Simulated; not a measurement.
# CsAs7: what a guessed cell relaxes into, part 3 of 4

The task: take a trial cell of CsAs7 to zero force and stress.

DFT PBE, scalar-relativistic, plane waves, PAW. Earlier steps stand in the parts before.

## (4) Relaxation on the finer mesh

The end of the coarse run is made exact in the group found at a tolerance of 0.06 Å and reduced to its primitive cell.

Contents of input.yaml:

```yaml
crystal:
  lattice:
    - [5.8195354852, 0.0, 0.0]
    - [0.0, 5.8195354852, 0.0]
    - [0.0, 0.0, 5.8195354852]
  atoms:
    - { symbol: Cs, position: [0.0, 0.0, 0.0] }
    - { symbol: As, position: [0.5, 0.5, 0.5] }
    - { symbol: As, position: [0.5, 0.0, 0.0] }
    - { symbol: As, position: [0.0, 0.5, 0.0] }
    - { symbol: As, position: [0.0, 0.0, 0.5] }
    - { symbol: As, position: [0.0, 0.5, 0.5] }
    - { symbol: As, position: [0.5, 0.0, 0.5] }
    - { symbol: As, position: [0.5, 0.5, 0.0] }
basis:
  ecutwfc: 420
kpoints:
  mp_grid: { grid: [6, 6, 6] }
hamiltonian:
  xc: pbe
scf:
  occupations: { method: gaussian, width: 0.1 }
output:
  forces: true
  stress: true
  eigenvalues: true
relax:
  adjacent_minimum: "off"
  f_tol: 0.01
  max_steps: 80
  cell: { stress_tol: 0.05 }
```

Run with:

```sh
$ dft run input.yaml --threads 1 --pin off --max-ram 2048MiB --backend cpu --events-out ev --progress --plain --runs-dir out
```

The program printed:

```text
Warning: RAYON_NUM_THREADS=1 ignored (pool sized by the plan → 1); use --threads N
Engine: dft, x86_64-unknown-linux-gnu
Pseudopotentials: kind: paw
Pseudopotential: Cs, paw, valence charge 9, recommended cutoff 420 eV (normal), Cs.paw
Pseudopotential: As, paw, valence charge 15, recommended cutoff 420 eV (normal), As.paw
Functional definition: PBE
  parameter kappa = 0.804
  parameter beta = 0.06672455060314922
  exchange = pbe_x(kappa = kappa, mu = beta*pi^2/3)
  correlation = pbe_c(beta = beta)
Crystal: 8 atoms, lattice volume = 197.090 Å³
Basis set: ecut = 420 eV, 3887 PW (Γ), exchange–correlation on 80×80×80 points (8 copies of the dense FFT grid, shifted against one another)
Bands: 69, of which v1, the nominal top of the filled ones, is band 57 counted from 1 (56 counted from 0)
Symmetry: 48 space group operations
Space group: Pm-3m (ITA 221), of the structure as read, at distance tolerance 5.8e-5 Å
k-points: 20 of 216
Non-local potential: Cs, projectors of the file, l = 0: 3, l = 1: 2, l = 2: 2, l = 3: 2
Non-local potential: As, projectors of the file, l = 0: 2, l = 1: 2, l = 2: 3, l = 3: 1
PAW form: soft (Blöchl's): semilocal exchange-correlation on the pseudo side does not see the compensation charge
PAW one-centre angular grid: Cs, 194 points (default); XC on 64 Gauss nodes
PAW one-centre angular grid: As, 590 points (default); XC on 64 Gauss nodes
Initial density: superposition of atomic densities (neutral atoms: chi_scale 0, normalization atom), corrected by the library's trained network
Initial wavefunctions: pseudopotential atomic-orbital guess
Functional: x = pbe(κ = 0.804, μ = 0.2195149727645171), c = pbe(β = 0.06672455060314922)
SCF iter   1: F=—  HF=-39659.385992 eV  |F-HF|=—  |Δ(HF+E_count)|=         —  Δρ=2.64e-3  dr2=2.18e-2  ethr=1.77e-3  ⟨swp⟩=6.5  Hψ=5018  notcnv=0  defer=7
preconditioner: auto → Kerker (q_TF=auto, 2.490 Å⁻¹)  [metal: Δε(μ)=0.073 eV  Ē_g=8.667 eV  σ=0.100 eV  W_gap=0.39  n_scr=56 (ndim 8)  ℏωp=17.1 eV  f_vac=0.009  D(μ)=3.90/eV (n_scr^D=26)]
SCF iter   2: F=—  HF=-39659.386036 eV  |F-HF|=—  |Δ(HF+E_count)|=   4.43e-5  Δρ=1.56e-3  dr2=7.40e-3  ethr=1.91e-5  ⟨swp⟩=2.0  Hψ=1800  notcnv=0  defer=8
SCF iter   3: F=—  HF=-39659.386982 eV  |F-HF|=—  |Δ(HF+E_count)|=   9.46e-4  Δρ=3.54e-4  dr2=4.75e-4  ethr=6.49e-6  ⟨swp⟩=2.0  Hψ=2441  notcnv=0  defer=8
SCF iter   4: F=—  HF=-39659.386621 eV  |F-HF|=—  |Δ(HF+E_count)|=   3.61e-4  Δρ=1.71e-4  dr2=1.27e-4  ethr=4.17e-7  ⟨swp⟩=2.0  Hψ=2440  notcnv=0  defer=8
SCF iter   5: F=—  HF=-39659.386632 eV  |F-HF|=—  |Δ(HF+E_count)|=   1.12e-5  Δρ=5.95e-5  dr2=1.63e-5  ethr=1.12e-7  ⟨swp⟩=2.0  Hψ=2445  notcnv=0  defer=8
SCF iter   6: F=—  HF=-39659.386718 eV  |F-HF|=—  |Δ(HF+E_count)|=   8.60e-5  Δρ=2.06e-5  dr2=2.62e-6  ethr=1.43e-8  ⟨swp⟩=2.0  Hψ=2442  notcnv=0  defer=8
SCF iter   7: F=—  HF=-39659.386718 eV  |F-HF|=—  |Δ(HF+E_count)|=   1.59e-7  Δρ=1.13e-5  dr2=6.08e-7  ethr=2.30e-9  ⟨swp⟩=2.2  Hψ=2378  notcnv=0  defer=8
SCF iter   8: F=—  HF=-39659.386718 eV  |F-HF|=—  |Δ(HF+E_count)|=   2.60e-7  Δρ=4.69e-6  dr2=1.06e-7  ethr=5.33e-10  ⟨swp⟩=2.0  Hψ=2145  notcnv=0  defer=8
SCF iter   9: F=-39659.386718 eV  HF=-39659.386718 eV  |F-HF|=1.28e-9  |Δ(HF+E_count)|=   2.30e-8  Δρ=8.01e-7  dr2=2.85e-9  ethr=8.77e-11  ⟨swp⟩=8.9  Hψ=5620  notcnv=0
SCF 1 converged in 9 iterations: F = -39659.386718 eV  dr2 = 2.85e-9
relax step   1: F+E_penalty+E_count = -39659.38671789 eV  Δ(F+E_penalty+E_count) = +0.000e0 eV  max|allowed force component| = 2.445e-29 eV/Å  Δτ_max = 0.0000 Å  P = -0.786 GPa  Ω = 197.090 Å³  (9 SCF iters, dr2 threshold 1.00e-7 eV, accepted)
Crystal: 8 atoms, lattice volume = 192.250 Å³
Basis set: ecut = 420 eV, 3791 PW (Γ), exchange–correlation on 80×80×80 points (8 copies of the dense FFT grid, shifted against one another)
Initial density: handed on by an earlier stage of this run
Initial wavefunctions: those handed on with the density
iter 1 solved again at ethr=2.12e-6 eV; its pass at ethr=3.10e-3 eV (dr2=2.41e-3 eV) is discarded
SCF iter   1: F=—  HF=-39659.391661 eV  |F-HF|=—  |Δ(HF+E_count)|=         —  Δρ=7.53e-4  dr2=2.44e-3  ethr=2.12e-6  ⟨swp⟩=2.0  Hψ=6063  notcnv=0
preconditioner: auto → Kerker (q_TF=auto, 2.501 Å⁻¹)  [metal: Δε(μ)=0.076 eV  Ē_g=8.782 eV  σ=0.100 eV  W_gap=0.39  n_scr=56 (ndim 8)  ℏωp=17.4 eV  f_vac=0.003  D(μ)=4.05/eV (n_scr^D=26)]
SCF iter   2: F=—  HF=-39659.391446 eV  |F-HF|=—  |Δ(HF+E_count)|=   2.15e-4  Δρ=5.16e-4  dr2=1.18e-3  ethr=2.12e-6  ⟨swp⟩=1.0  Hψ=1380  notcnv=0
SCF iter   3: F=—  HF=-39659.391296 eV  |F-HF|=—  |Δ(HF+E_count)|=   1.50e-4  Δρ=1.20e-4  dr2=5.34e-5  ethr=1.04e-6  ⟨swp⟩=2.0  Hψ=1639  notcnv=0
SCF iter   4: F=—  HF=-39659.391385 eV  |F-HF|=—  |Δ(HF+E_count)|=   8.86e-5  Δρ=7.03e-5  dr2=9.74e-6  ethr=4.68e-8  ⟨swp⟩=2.0  Hψ=2533  notcnv=0
iter 5 did not close the SCF: its close was put off for the readings that it lacked (scf_convergence_deferred on its scf_iter line)
SCF iter   5: F=-39659.391391 eV  HF=-39659.391391 eV  |F-HF|=3.79e-7  |Δ(HF+E_count)|=   5.99e-6  Δρ=1.52e-5  dr2=5.61e-7  ethr=8.54e-9  ⟨swp⟩=2.0  Hψ=1829  notcnv=0
SCF iter   6: F=-39659.391391 eV  HF=-39659.391391 eV  |F-HF|=3.64e-11  |Δ(HF+E_count)|=   4.97e-7  Δρ=4.72e-6  dr2=6.87e-8  ethr=4.93e-10  ⟨swp⟩=2.8  Hψ=4661  notcnv=0
SCF 2 converged in 6 iterations: F = -39659.391391 eV  dr2 = 6.87e-8
relax step   2: F+E_penalty+E_count = -39659.39139149 eV  Δ(F+E_penalty+E_count) = -4.674e-3 eV  max|allowed force component| = 3.155e-30 eV/Å  Δτ_max = 0.0000 Å  P = +0.541 GPa  Ω = 192.250 Å³  energy of the carried Pulay correction = +4.976e-4 eV  (6 SCF iters, dr2 threshold 8.00e-7 eV, accepted)
Crystal: 8 atoms, lattice volume = 194.195 Å³
iter 1 solved again at ethr=3.90e-7 eV; its pass at ethr=3.10e-3 eV (dr2=4.45e-4 eV) is discarded
SCF iter   1: F=—  HF=-39659.394320 eV  |F-HF|=—  |Δ(HF+E_count)|=         —  Δρ=3.10e-4  dr2=4.22e-4  ethr=3.90e-7  ⟨swp⟩=2.0  Hψ=5786  notcnv=0
preconditioner: auto → Kerker (q_TF=auto, 2.497 Å⁻¹)  [metal: Δε(μ)=0.075 eV  Ē_g=8.737 eV  σ=0.100 eV  W_gap=0.39  n_scr=56 (ndim 8)  ℏωp=17.3 eV  f_vac=0.005  D(μ)=4.12/eV (n_scr^D=26)]
SCF iter   2: F=—  HF=-39659.394379 eV  |F-HF|=—  |Δ(HF+E_count)|=   5.96e-5  Δρ=2.13e-4  dr2=2.06e-4  ethr=3.70e-7  ⟨swp⟩=1.0  Hψ=1380  notcnv=0
SCF iter   3: F=—  HF=-39659.394353 eV  |F-HF|=—  |Δ(HF+E_count)|=   2.63e-5  Δρ=4.86e-5  dr2=8.52e-6  ethr=1.81e-7  ⟨swp⟩=2.0  Hψ=1672  notcnv=0
SCF iter   4: F=—  HF=-39659.394351 eV  |F-HF|=—  |Δ(HF+E_count)|=   2.26e-6  Δρ=2.89e-5  dr2=1.62e-6  ethr=7.47e-9  ⟨swp⟩=2.0  Hψ=2534  notcnv=0
iter 5 did not close the SCF: its close was put off for the readings that it lacked (scf_convergence_deferred on its scf_iter line)
SCF iter   5: F=-39659.394352 eV  HF=-39659.394352 eV  |F-HF|=6.90e-8  |Δ(HF+E_count)|=   1.04e-6  Δρ=6.61e-6  dr2=1.06e-7  ethr=1.42e-9  ⟨swp⟩=2.0  Hψ=1829  notcnv=0
SCF iter   6: F=-39659.394352 eV  HF=-39659.394352 eV  |F-HF|=2.62e-10  |Δ(HF+E_count)|=   9.03e-8  Δρ=2.02e-6  dr2=1.17e-8  ethr=9.31e-11  ⟨swp⟩=1.8  Hψ=4093  notcnv=0
SCF 3 converged in 6 iterations: F = -39659.394352 eV  dr2 = 1.17e-8
relax step   3: F+E_penalty+E_count = -39659.39435205 eV  Δ(F+E_penalty+E_count) = -2.961e-3 eV  max|allowed force component| = 2.892e-30 eV/Å  Δτ_max = 0.0000 Å  P = -0.015 GPa  Ω = 194.195 Å³  energy of the carried Pulay correction = +2.962e-4 eV  (6 SCF iters, dr2 threshold 7.33e-7 eV, accepted)
Initial wavefunctions: pseudopotential atomic-orbital guess (no wavefunctions were taken with the density)
iter 1 solved again at ethr=2.67e-7 eV; its pass at ethr=3.10e-3 eV (dr2=3.05e-4 eV) is discarded
SCF iter   1: F=—  HF=-39659.393959 eV  |F-HF|=—  |Δ(HF+E_count)|=         —  Δρ=7.70e-6  dr2=3.99e-8  ethr=2.67e-7  ⟨swp⟩=3.0  Hψ=8309  notcnv=0
eigensolver tolerance schedule: the retry pair's looser diagonalisation over-reported the residual by 7630.78 of it (diagonalisation noise at 1.92 of the residual, at the tolerance the schedule requests for it); recorded, not acted on — ethr = c·dr2/N_el stays at c = 1.0e-1
preconditioner: auto → Kerker (q_TF=auto, 2.497 Å⁻¹)  [metal: Δε(μ)=0.076 eV  Ē_g=8.737 eV  σ=0.100 eV  W_gap=0.39  n_scr=56 (ndim 8)  ℏωp=17.3 eV  f_vac=0.005  D(μ)=4.17/eV (n_scr^D=26)]
SCF iter   2: F=—  HF=-39659.394057 eV  |F-HF|=—  |Δ(HF+E_count)|=   9.79e-5  Δρ=5.77e-6  dr2=3.58e-8  ethr=3.50e-11  ⟨swp⟩=2.5  Hψ=2614  notcnv=0
SCF iter   3: F=—  HF=-39659.394057 eV  |F-HF|=—  |Δ(HF+E_count)|=   1.73e-8  Δρ=2.83e-6  dr2=1.08e-8  ethr=3.14e-11  ⟨swp⟩=1.1  Hψ=1395  notcnv=0
SCF iter   4: F=—  HF=-39659.394057 eV  |F-HF|=—  |Δ(HF+E_count)|=   1.38e-9  Δρ=4.36e-7  dr2=5.42e-10  ethr=9.46e-12  ⟨swp⟩=2.0  Hψ=1810  notcnv=0
iter 5 did not close the SCF: its close was put off for the readings that it lacked (scf_convergence_deferred on its scf_iter line)
SCF iter   5: F=-39659.394057 eV  HF=-39659.394057 eV  |F-HF|=1.46e-11  |Δ(HF+E_count)|=  3.06e-10  Δρ=1.57e-7  dr2=6.22e-11  ethr=1.00e-12  ⟨swp⟩=2.0  Hψ=2106  notcnv=0
SCF iter   6: F=-39659.394057 eV  HF=-39659.394057 eV  |F-HF|=1.46e-11  |Δ(HF+E_count)|=  2.91e-11  Δρ=7.44e-8  dr2=1.45e-11  ethr=1.00e-12  ⟨swp⟩=3.4  Hψ=5003  notcnv=0
SCF 4 converged in 6 iterations: F = -39659.394057 eV  dr2 = 1.45e-11
relax step   4: F+E_penalty+E_count = -39659.39405729 eV  Δ(F+E_penalty+E_count) = +2.948e-4 eV  max|allowed force component| = 3.188e-30 eV/Å  Δτ_max = 0.0000 Å  P = -0.016 GPa  Ω = 194.195 Å³  stress off target by 1.56e-2 GPa  SCF on the basis re-selected at this cell (its energy is not comparable with the rows above)  (6 SCF iters)
basis re-selected at this cell: Δ(F+E_penalty+E_count) = +2.948e-4 eV, ΔP = -0.001 GPa vs the last step (what re-selecting the basis moved, of the pressure what is left beyond the Pulay correction that the steps carried, after the strain that the cell walked since its last selection, with what the two solves' SCF thresholds leave and, on support functions, any second-order correction that the steps lacked; it is no measure of the basis error at this ecutwfc). This SCF's stress stands 1.56e-2 GPa from its target on what of the cell is left free (relax.cell.stress_tol is 5.00e-2 GPa) and its largest allowed force component is 3.19e-30 eV/Å (relax.f_tol is 1.00e-2 eV/Å): within both
SCF converged after 6 iterations
Free energy (F): -39659.394057 eV
Harris-Foulkes:  -39659.394057 eV  (|F-HF|=1.46e-11)
Internal energy: -39659.373231 eV  (E = F + TS)
E sigma→0 (E₀):  -39659.383644 eV
Entropy (-TS):   -0.020827 eV (-2.603 meV/atom)
Fermi energy:    9.442114 eV
--- Per-component energies (eV) ---
  E_band       = -1726.596282
  E_kinetic    = 855.394301
  E_local      = -12466.482815  (includes V_loc(G=0)·N_el)
  E_nonlocal   = -4666.171452
  E_hartree    = 6807.196310
  E_xc         = -726.408395
  E_vxc        = -677.801977  (∫ρ·V_xc dr)
  E_paw        = -17906.448775  (= ΣΔE_a)
  E_vpaw       = 1614.073007  (= ΣTr[D̂ρ^β])
  E_aug_tail   = 0.000061  (compensation charges beyond the density's cutoff)
  E_ewald      = -11556.452466
  E_smearing   = -0.020827  (= −TS)
  E_closure    = -0.000000  (closes the sum)
  Σ components = -39659.394057   (vs F -39659.394057, Δ=0.00e0)
--- Forces (eV/Å), atoms counted from 1 ---
  atom   1  Cs     0.00000000     0.00000000     0.00000000
  atom   2  As    -0.00000000    -0.00000000    -0.00000000
  atom   3  As     0.00000000     0.00000000     0.00000000
  atom   4  As     0.00000000     0.00000000    -0.00000000
  atom   5  As     0.00000000     0.00000000     0.00000000
  atom   6  As    -0.00000000     0.00000000    -0.00000000
  atom   7  As    -0.00000000     0.00000000     0.00000000
  atom   8  As    -0.00000000     0.00000000    -0.00000000
  max |Σ_I F_I| component: 6.31e-30 eV/Å
--- Stress (GPa, compression-positive) ---
       -0.015625      -0.000000      -0.000000
       -0.000000      -0.015625      -0.000000
       -0.000000      -0.000000      -0.015625
  P = ⅓ Tr σ = -0.0156 GPa (-0.156 kbar)
--- Band table (eV; the first three rows and the last of 20) ---
  k-point 0: bands = ["-26.4489", "-26.4489", "-26.4479", "-26.4463", "-26.4463", "-26.4428", "-26.4428", "-26.4428", "-26.4396", "-26.4396", "-26.4396", "-26.4375", "-26.4364", "-26.4364", "-26.4364", "-26.3711", "-26.3711", "-26.3711", "-26.3623", "-26.3623", "-26.3498", "-26.3451", "-26.3451", "-26.3251", "-26.3251", "-26.3251", "-26.3246", "-26.3246", "-26.3246", "-26.2721", "-26.2721", "-26.2721", "-26.2696", "-26.2696", "-26.2656", "-12.6807", "-3.5754", "-1.8228", "-1.8228", "-0.5029", "-0.3399", "-0.3399", "-0.3399", "0.5243", "0.5243", "2.6481", "4.5331", "4.5331", "4.5331", "5.8804", "5.8804", "5.8804", "7.2874", "7.2874", "7.2874", "10.4645", "10.4645", "10.4645", "11.5895", "11.5895", "11.5895", "13.3565", "13.3565", "13.3565", "14.2817", "14.2817", "14.2817", "14.8144", "14.8144"]
  k-point 1: bands = ["-26.4489", "-26.4475", "-26.4472", "-26.4459", "-26.4456", "-26.4428", "-26.4427", "-26.4427", "-26.4396", "-26.4393", "-26.4393", "-26.4374", "-26.4365", "-26.4365", "-26.4364", "-26.3713", "-26.3713", "-26.3711", "-26.3639", "-26.3622", "-26.3498", "-26.3455", "-26.3455", "-26.3251", "-26.3251", "-26.3251", "-26.3247", "-26.3247", "-26.3246", "-26.2722", "-26.2722", "-26.2721", "-26.2703", "-26.2696", "-26.2662", "-12.6784", "-3.5275", "-2.0939", "-1.7217", "-0.7597", "-0.3289", "-0.3289", "0.0065", "0.2601", "0.7823", "2.3924", "4.5645", "4.5645", "5.0235", "5.8091", "5.8091", "6.3801", "7.1469", "7.1469", "7.7624", "9.6378", "10.4268", "10.4268", "11.6736", "12.0433", "12.0433", "12.2860", "13.2765", "13.3708", "13.3708", "14.2485", "14.2485", "14.4354", "14.6372"]
  k-point 2: bands = ["-26.4488", "-26.4472", "-26.4448", "-26.4445", "-26.4429", "-26.4427", "-26.4424", "-26.4424", "-26.4396", "-26.4385", "-26.4385", "-26.4372", "-26.4368", "-26.4368", "-26.4364", "-26.3716", "-26.3716", "-26.3711", "-26.3671", "-26.3620", "-26.3497", "-26.3464", "-26.3462", "-26.3252", "-26.3252", "-26.3251", "-26.3248", "-26.3248", "-26.3246", "-26.2724", "-26.2724", "-26.2721", "-26.2716", "-26.2695", "-26.2675", "-12.6737", "-3.4329", "-2.4126", "-1.4275", "-1.1827", "-0.3115", "-0.3065", "-0.3065", "0.4051", "1.2505", "2.1440", "4.6233", "4.6233", "5.7012", "5.7012", "6.1735", "6.8635", "6.8635", "7.6541", "7.9783", "9.2879", "10.3849", "10.3978", "10.3978", "11.3532", "11.8877", "12.8632", "13.1474", "13.1474", "13.4077", "13.4077", "13.7956", "14.2480", "14.2480"]
  k-point 19: bands = ["-26.4421", "-26.4418", "-26.4418", "-26.4415", "-26.4415", "-26.4415", "-26.4371", "-26.4371", "-26.4371", "-26.4369", "-26.4369", "-26.4369", "-26.4355", "-26.4355", "-26.4355", "-26.3729", "-26.3729", "-26.3725", "-26.3725", "-26.3725", "-26.3496", "-26.3496", "-26.3496", "-26.3254", "-26.3254", "-26.3254", "-26.3252", "-26.3252", "-26.3252", "-26.2734", "-26.2734", "-26.2734", "-26.2729", "-26.2726", "-26.2726", "-12.6539", "-2.3828", "-2.3828", "-2.3828", "-1.3502", "-1.3502", "-1.3502", "-1.2585", "1.9363", "1.9363", "1.9363", "7.1710", "7.5763", "7.5763", "8.6860", "8.6860", "8.6860", "8.8484", "8.8484", "8.8484", "8.8666", "8.8666", "8.8666", "8.9709", "8.9709", "9.1326", "9.1326", "9.1326", "9.2233", "9.2233", "9.2233", "9.3440", "17.0863", "17.0863"]
--- Relaxed structure (3 steps of the walk, 3 accepted, 1 SCFs on fresh bases) ---
  F+E_penalty+E_count = -39659.39405729 eV   max|allowed force component| = 3.188e-30 eV/Å   (the final SCF, on the basis selected at the relaxed cell)
  cell:  # Å, volume = 194.1950 Å³
    - [5.790899557661114, -2.5679065925163148e-34, -2.5679065925163143e-34]
    - [-2.5679065925163148e-34, 5.790899557661114, 0.0]
    - [3.851859888774472e-34, 0.0, 5.790899557661114]
  atoms:
    - { symbol: Cs, position: [-6.810686834614714e-46, 1.724422952716353e-48, 5.330034581123265e-47] }
    - { symbol: As, position: [0.5, 0.5, 0.5] }
    - { symbol: As, position: [0.5, -7.853919100605917e-47, -6.893060187327773e-48] }
    - { symbol: As, position: [-2.5968314646784764e-46, 0.5, 6.270628918968547e-49] }
    - { symbol: As, position: [-2.1076887950845036e-46, -7.83828614871064e-49, 0.5] }
    - { symbol: As, position: [1.3160693432493971e-46, 0.5, 0.5] }
    - { symbol: As, position: [0.5, 8.826003625666448e-47, 0.5] }
    - { symbol: As, position: [0.5, 0.5, 8.157277895201381e-48] }
```

Wall time 62 s (1 thread of Intel Xeon Platinum 8488C (Sapphire Rapids), shared host); peak memory 0.62 GiB.

Step by step:

| step | energy from step 1 (eV/cell) | largest force component (eV/Å) | pressure (GPa) | volume (Å³) |
| --- | --- | --- | --- | --- |
| 1 | 0.0000 | 0.0000 | -0.79 | 197.09 |
| 2 | -0.0047 | 0.0000 | 0.54 | 192.25 |
| 3 | -0.0076 | 0.0000 | -0.02 | 194.20 |
| 4 | -0.0073 | 0.0000 | -0.02 | 194.20 |

Step 1 is the start. Step 4 repeats the geometry before it on a plane-wave basis chosen anew for that cell, so its energy need not be comparable with the rows above.

|  | before | after | change |
| --- | --- | --- | --- |
| a (Å) | 5.820 | 5.791 | -0.5 % |
| b (Å) | 5.820 | 5.791 | -0.5 % |
| c (Å) | 5.820 | 5.791 | -0.5 % |
| volume (Å³/atom) | 24.64 | 24.27 | -1.5 % |
| shortest distance (Å) | 2.910 | 2.895 | -0.5 % |
| space group (0.01 Å) | Pm-3m | Pm-3m | same |

The run keeps the 48 symmetry operations of the start, so it could not have lowered the symmetry.

(Continued in part 4 of 4.)
